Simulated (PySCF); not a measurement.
# CH8BNSi (SMILES BN(C)[SiH3]) at 5 levels

Wanted: a comparison of 5 runs (HF/STO-3G, B3LYP/6-31G*, PBE0/def2-SVP, r2SCAN/def2-SVPD, CCSD(T)/cc-pVDZ) of CH8BNSi. The job is set up through a Python script.

The results are computed with PySCF 2.14.0.

### 1 The system as given

CH8BNSi has 12 atoms, charge 0, and is taken as a singlet. SMILES: `BN(C)[SiH3]`. The coordinates come from a PBE0-D4/def2-TZVP relaxation.

Bond lengths: B1–N2 1.396 Å, N2–C3 1.458 Å, N2–Si4 1.751 Å, B1–H5 1.197 Å, B1–H6 1.200 Å, C3–H7 1.090 Å, C3–H8 1.095 Å, C3–H9 1.095 Å, Si4–H10 1.488 Å, Si4–H11 1.479 Å, Si4–H12 1.488 Å. Some angles: B1–N2–C3 121.9°, B1–N2–Si4 122.4°, C3–N2–Si4 115.8°, N2–B1–H5 119.3°, N2–B1–H6 119.3°, N2–C3–H7 109.8°, N2–C3–H8 111.1°, N2–C3–H9 111.1°, N2–Si4–H10 109.3°, N2–Si4–H11 109.3°.

### 2 Energy and gradient at HF/STO-3G (run 1)

File start.xyz:

```xyz
12

B      0.889800     0.833600     1.104200
N      0.070800     0.136300     0.215000
C     -1.362600    -0.009500     0.440600
Si     0.692900    -0.617800    -1.237300
H      2.061000     0.924100     0.872700
H      0.404800     1.328800     2.083400
H     -1.643400     0.494400     1.365400
H     -1.938000     0.428000    -0.381600
H     -1.644100    -1.064500     0.520900
H      0.397600    -2.076100    -1.200500
H      2.150200    -0.383200    -1.324900
H     -0.002200    -0.049200    -2.424100
```

File run.py:

```python
# BN(C)[SiH3]
import pyscf.grad
from pyscf import gto

mol = gto.M(
    atom='start.xyz',
    verbose=4,
    basis='sto-3g',
    max_memory=1860,
    charge=0,
)

mf = mol.RHF()
mf.conv_tol = 1e-10
mf.kernel()
if not mf.converged:
    mf = mf.newton().run(mf.mo_coeff, mf.mo_occ)

energy = mf.e_tot
print('E(%s) = %.9f' % ('HF', energy))
grad = mf.Gradients().kernel()
mf.analyze()
```

Launch:

```bash
$ OMP_NUM_THREADS=1 python run.py
```

The log of the run:

```text
PySCF version 2.14.0

[... 80 lines left out ...]
One-electron Energy =                 -880.594212382795263
[... 6 lines left out ...]
MO #2   energy= -15.2896881262539  occ= 2
[... 4 lines left out ...]
MO #7   energy= -4.01762945288219  occ= 2
[... 4 lines left out ...]
MO #12  energy= -0.62164810267107  occ= 2
[... 4 lines left out ...]
MO #17  energy= -0.437337503150578 occ= 2
[... 4 lines left out ...]
MO #22  energy= 0.483314263288283  occ= 0
[... 4 lines left out ...]
MO #27  energy= 0.703357254127703  occ= 0
[... 4 lines left out ...]
MO #32  energy= 0.926573278898467  occ= 0
[... 47 lines left out ...]
Dipole moment(X, Y, Z, Debye): -0.81836, -0.88411, -1.19887
```

Run time: 2.6 s. Hardware: 1 thread of Intel Xeon Platinum 8259CL at 2.50GHz (Skylake/Cascade Lake), shared host; peak memory 0.12 GiB.

### 3 Energy and forces at B3LYP/6-31G(d) (spherical functions) (run 2)

File job.py:

```python
from pyscf import gto, dft

mol = gto.M(
    atom=[
    ('B', (0.889800, 0.833600, 1.104200)),
    ('N', (0.070800, 0.136300, 0.215000)),
    ('C', (-1.362600, -0.009500, 0.440600)),
    ('Si', (0.692900, -0.617800, -1.237300)),
    ('H', (2.061000, 0.924100, 0.872700)),
    ('H', (0.404800, 1.328800, 2.083400)),
    ('H', (-1.643400, 0.494400, 1.365400)),
    ('H', (-1.938000, 0.428000, -0.381600)),
    ('H', (-1.644100, -1.064500, 0.520900)),
    ('H', (0.397600, -2.076100, -1.200500)),
    ('H', (2.150200, -0.383200, -1.324900)),
    ('H', (-0.002200, -0.049200, -2.424100)),
],
    verbose=4,
    basis='6-31g*',
    spin=0,
    max_memory=1860,
)

mf = dft.RKS(mol, xc='b3lyp')
mf.conv_tol = 1e-10
mf.grids.level = 5
mf.kernel()
if not mf.converged:
    mf = mf.newton().run(mf.mo_coeff, mf.mo_occ)

e_final = mf.e_tot
print('E(%s) = %.9f' % ('B3LYP', e_final))
grad = mf.nuc_grad_method().kernel()
mf.analyze()
```

Launch:

```bash
$ OMP_NUM_THREADS=1 python job.py
```

The log of the run:

```text
PySCF version 2.14.0

[... 96 lines left out ...]
Nuclear Repulsion Energy =             161.213784748253005
[... 11 lines left out ...]
MO #6   energy= -3.64980948903014  occ= 2
[... 9 lines left out ...]
MO #16  energy= -0.358245818394584 occ= 2
[... 9 lines left out ...]
MO #26  energy= 0.136835403434554  occ= 0
[... 9 lines left out ...]
MO #36  energy= 0.362875757139759  occ= 0
[... 9 lines left out ...]
MO #46  energy= 0.709219126934449  occ= 0
[... 9 lines left out ...]
MO #56  energy= 1.10074440611829   occ= 0
[... 9 lines left out ...]
MO #66  energy= 1.83702168687896   occ= 0
[... 9 lines left out ...]
MO #76  energy= 2.7079158351765    occ= 0
[... 91 lines left out ...]
Dipole moment(X, Y, Z, Debye): -1.25248, -0.64615, -0.66315
```

It took 36 s on 1 thread of Intel Xeon Platinum 8259CL at 2.50GHz (Skylake/Cascade Lake), shared host; peak memory 0.78 GiB.

Run 3 isn't shown in full; the table further down has it.

### 4 Energy and gradient at r2SCAN/def2-SVPD (run 4)

start.xyz: that of step 2 with these lines changed.

```diff
@@ -1,3 +1,3 @@
 12
-
+CH8BNSi
 B      0.889800     0.833600     1.104200
```

File job.py:

```python
# BN(C)[SiH3]
import pyscf.grad
from pyscf import gto, dft

mol = gto.M(
    atom='start.xyz',
    max_memory=1860,
    verbose=4,
    basis='def2-svpd',
)

calc0 = dft.RKS(mol)
calc0.xc = 'r2scan'
calc0.grids.level = 5
calc0.conv_tol = 1e-10
calc0.kernel()
if not calc0.converged:
    calc0 = calc0.newton().run(calc0.mo_coeff, calc0.mo_occ)

energy = calc0.e_tot
print(f'total energy: {energy:.8f} hartree')
grad = calc0.Gradients().kernel()
dip = calc0.dip_moment()
pop, q = calc0.mulliken_pop()
```

Launch:

```bash
$ OMP_NUM_THREADS=1 python job.py
```

The log of the run:

```text
PySCF version 2.14.0

[... 83 lines left out ...]
converged SCF energy = -411.761308319692
total energy: -411.76130832 hartree
[... 12 lines left out ...]
Dipole moment(X, Y, Z, Debye): -1.25450, -0.59671, -0.58051
[... 161 lines left out ...]
charge of   11H =      0.09772
```

Wall time 1.8 min (1 thread of Intel Xeon Platinum 8259CL at 2.50GHz (Skylake/Cascade Lake), shared host); peak memory 1.8 GiB.

### 5 A single-point energy at CCSD(T)/cc-pVDZ (run 5)

File input.py:

```python
# BN(C)[SiH3]
from pyscf import gto, cc

mol = gto.Mole()
mol.atom = '''
B      1.681478     1.575276     2.086636
N      0.133793     0.257570     0.406291
C     -2.574941    -0.017952     0.832613
Si     1.309391    -1.167473    -2.338158
H      3.894726     1.746296     1.649164
H      0.764961     2.511068     3.937055
H     -3.105576     0.934281     2.580232
H     -3.662289     0.808803    -0.721119
H     -3.106899    -2.011613     0.984358
H      0.751355    -3.923260    -2.268616
H      4.063289    -0.724143    -2.503698
H     -0.004157    -0.092975    -4.580885
'''
mol.max_memory = 1860
mol.verbose = 4
mol.basis = 'cc-pvdz'
mol.unit = 'bohr'
mol.build()

calc0 = mol.RHF()
calc0.conv_tol = 1e-10
calc0.kernel()
if not calc0.converged:
    calc0 = calc0.newton().run(calc0.mo_coeff, calc0.mo_occ)

mycc = cc.CCSD(calc0, frozen=8)
mycc.kernel()
e_t = mycc.ccsd_t()
etot = mycc.e_tot + e_t
print('E = %.10f Eh' % etot)
calc0.analyze()
```

Launch:

```bash
$ OMP_NUM_THREADS=1 python input.py
```

The log of the run:

```text
PySCF version 2.14.0

[... 97 lines left out ...]
Nuclear Repulsion Energy =             161.213786475518106
[... 14 lines left out ...]
MO #9   energy= -1.19001615331506  occ= 2
[... 12 lines left out ...]
MO #22  energy= 0.154843101995605  occ= 0
[... 12 lines left out ...]
MO #35  energy= 0.456646432373715  occ= 0
[... 12 lines left out ...]
MO #48  energy= 0.819335235407651  occ= 0
[... 12 lines left out ...]
MO #61  energy= 1.31260745201976   occ= 0
[... 12 lines left out ...]
MO #74  energy= 1.82089294208369   occ= 0
[... 12 lines left out ...]
MO #87  energy= 2.30607980624833   occ= 0
[... 12 lines left out ...]
MO #100 energy= 3.10354386397048   occ= 0
[... 115 lines left out ...]
Dipole moment(X, Y, Z, Debye): -1.12889, -0.47619, -0.42191
```

Wall time 35 s (1 thread of Intel Xeon Platinum 8259CL at 2.50GHz (Skylake/Cascade Lake), shared host); peak memory 0.63 GiB.

### 6 The series

```csv
run,level,integration grid,task,energy (Eh),dipole moment (D) of the reference,HOMO energy (eV),LUMO energy (eV),wall time
1,HF/STO-3G,–,gradient,-405.836736,1.70,-8.76,9.10,2.6 s
2,B3LYP/6-31G* (spherical functions),5,gradient,-412.051867,1.56,-7.56,0.31,36 s
3,PBE0/def2-SVP,5,gradient,-411.582789,1.58,-7.97,0.13,41 s
4,r2SCAN/def2-SVPD,5,gradient,-411.761308,1.51,-7.02,-0.69,1.8 min
5,CCSD(T)/cc-pVDZ,–,energy,-411.212232,1.30,-10.91,3.75,35 s
```

### 7 Outcome

| quantity | value |
| --- | --- |
| run 5: total energy | -411.21223 Eh |
| run 5: dipole moment (Hartree–Fock density) | 1.30 D |
| run 5: HOMO energy (Hartree–Fock orbitals) | -10.91 eV |
| run 5: LUMO energy (Hartree–Fock orbitals) | 3.75 eV |
| run 5: HOMO–LUMO gap (Hartree–Fock orbitals) | 14.66 eV |
| run 5: correlation energy (8 core orbitals frozen) | -581.6 mEh |
| run 5: (T) correction | -15.95 mEh |
| run 5: T1 diagnostic | 0.013 |

What this shows: Over runs 1, 2, 3, 4 the dipole moment (its size) runs from 1.51 D (r2SCAN/def2-SVPD) to 1.70 D (HF/STO-3G). The two ends differ in method and basis. Over runs 1, 2, 3, 4 the HOMO–LUMO gap runs from 6.33 eV (r2SCAN/def2-SVPD) to 17.86 eV (HF/STO-3G). Totals of different functionals can't be ranked against each other. In run 1 the basis is minimal, so the values are rough. All runs together took 3.7 min, the longest 1.8 min.
